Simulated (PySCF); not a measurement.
**C2H6Te (SMILES CC[TeH]): levels of theory compared**

We compute a comparison of 3 runs (HF/x2c-SVPall, HF/x2c-TZVPall, HF/x2c-TZVPPall) of C2H6Te. Input form: a Python script.

Program for the calculation: PySCF 2.14.0.

## 1. The system as given

The species is C2H6Te (9 atoms), meant as a singlet with charge 0. As SMILES, `CC[TeH]`. Geometry: relaxed at PBE0-D4/def2-TZVP. This is one conformer, not always the lowest.

Bond lengths: C1–C2 1.514 Å, C2–Te3 2.158 Å, C1–H4 1.093 Å, C1–H5 1.094 Å, C1–H6 1.093 Å, C2–H7 1.089 Å, C2–H8 1.089 Å, Te3–H9 1.658 Å. Some angles: C1–C2–Te3 109.9°, C1–C2–H7 111.7°, C1–C2–H8 111.7°, Te3–C2–H7 107.1°, Te3–C2–H8 107.1°, C2–C1–H4 111.6°, C2–C1–H5 110.3°, C2–C1–H6 111.6°, C2–Te3–H9 94.0°, H7–C2–H8 109.1°.

## 2. A single-point energy at HF/x2c-SVPall (sfX2C) (run 1)

The input, job.py:

```python
# CC[TeH]
from pyscf import gto

mol = gto.M(
    atom='''
C     -1.011381     1.169551    -1.579811
C      0.779512    -0.475077    -0.071054
Te    -0.583925    -0.871920     3.750917
H     -2.905265     0.351678    -1.667305
H     -0.330891     1.377421    -3.520182
H     -1.173142     3.061545    -0.769119
H      2.660356     0.352623     0.039306
H      0.922186    -2.368772    -0.863794
H      1.809791    -2.684356     4.648537
''',
    charge=0,
    max_memory=1860,
    basis='x2c-svpall',
    spin=0,
    verbose=3,
    unit='bohr',
)

calc0 = mol.RHF()
calc0 = calc0.x2c()
calc0.conv_tol = 1e-10
calc0.kernel()
if not calc0.converged:
    calc0 = calc0.newton().run(calc0.mo_coeff, calc0.mo_occ)

e_final = calc0.e_tot
print(f'total energy: {e_final:.8f} hartree')
```

Launch:

```bash
OMP_NUM_THREADS=1 python job.py
```

Standard output:

```text
converged SCF energy = -6869.46611247362
total energy: -6869.46611247 hartree
```

Run time: 5.4 s. Hardware: 1 thread of Arm Neoverse V1, shared host; peak memory 0.21 GiB.

## 3. A single-point energy at HF/x2c-TZVPall (sfX2C) (run 2)

The input, calc.py:

```python
from pyscf import gto

molecule = gto.M(
    atom='''
C       -0.535200       0.618900      -0.836000
C        0.412500      -0.251400      -0.037600
Te      -0.309000      -0.461400       1.984900
H       -1.537400       0.186100      -0.882300
H       -0.175100       0.728900      -1.862800
H       -0.620800       1.620100      -0.407000
H        1.407800       0.186600       0.020800
H        0.488000      -1.253500      -0.457100
H        0.957700      -1.420500       2.459900
''',
    charge=0,
    basis='x2c-tzvpall',
    max_memory=1860,
    verbose=4,
)

myscf = molecule.RHF()
myscf = myscf.sfx2c1e()
myscf.conv_tol = 1e-10
myscf.kernel()
if not myscf.converged:
    myscf = myscf.newton().run(myscf.mo_coeff, myscf.mo_occ)

e_tot = myscf.e_tot
print('Final energy', e_tot)
```

Launch:

```bash
OMP_NUM_THREADS=1 python calc.py
```

Standard output:

```text
PySCF version 2.14.0

[... 69 lines left out ...]
converged SCF energy = -6870.30891867227
Final energy -6870.308918672266
```

It took 17 s on 1 thread of Arm Neoverse V1, shared host; peak memory 0.78 GiB.

## 4. A single-point energy at HF/x2c-TZVPPall (sfX2C) (run 3)

The input, run.py:

```python
from pyscf import gto

system = gto.Mole()
system.atom = '''
C     -0.535200     0.618900    -0.836000
C      0.412500    -0.251400    -0.037600
Te    -0.309000    -0.461400     1.984900
H     -1.537400     0.186100    -0.882300
H     -0.175100     0.728900    -1.862800
H     -0.620800     1.620100    -0.407000
H      1.407800     0.186600     0.020800
H      0.488000    -1.253500    -0.457100
H      0.957700    -1.420500     2.459900
'''
system.spin = 0
system.basis = 'x2c-tzvppall'
system.max_memory = 1860
system.verbose = 3
system.build()

hf = system.RHF()
hf = hf.sfx2c1e()
hf.conv_tol = 1e-10
hf.kernel()
if not hf.converged:
    hf = hf.newton().run(hf.mo_coeff, hf.mo_occ)

etot = hf.e_tot
print('Final energy', etot)
```

Launch:

```bash
OMP_NUM_THREADS=1 python run.py
```

Standard output:

```text
converged SCF energy = -6870.3112217116
Final energy -6870.3112217116
```

Run time: 2.7 min. Hardware: 1 thread of Arm Neoverse V1, shared host; peak memory 0.18 GiB.

## 5. Overview of the runs

| run | level | energy (Eh) | dipole moment (D) | HOMO energy (eV) | LUMO energy (eV) | wall time |
| --- | --- | --- | --- | --- | --- | --- |
| 1 | HF/x2c-SVPall (sfX2C) | -6869.466112 | 1.40 | -8.18 | 3.05 | 5.4 s |
| 2 | HF/x2c-TZVPall (sfX2C) | -6870.308919 | 1.54 | -8.24 | 2.62 | 17 s |
| 3 | HF/x2c-TZVPPall (sfX2C) | -6870.311222 | 1.53 | -8.24 | 2.62 | 2.7 min |

## 6. Summary of results

| quantity | value |
| --- | --- |
| run 3: total energy | -6870.31122 Eh |
| run 3: dipole moment | 1.53 D |
| run 3: HOMO energy | -8.24 eV |
| run 3: LUMO energy | 2.62 eV |
| run 3: HOMO–LUMO gap | 10.86 eV |

What this shows: The dipole moment (its size) runs from 1.40 D (HF/x2c-SVPall) to 1.54 D (HF/x2c-TZVPall). The HOMO–LUMO gap runs from 10.86 eV (HF/x2c-TZVPPall) to 11.23 eV (HF/x2c-SVPall). All runs together took 3.1 min, the longest 2.7 min.
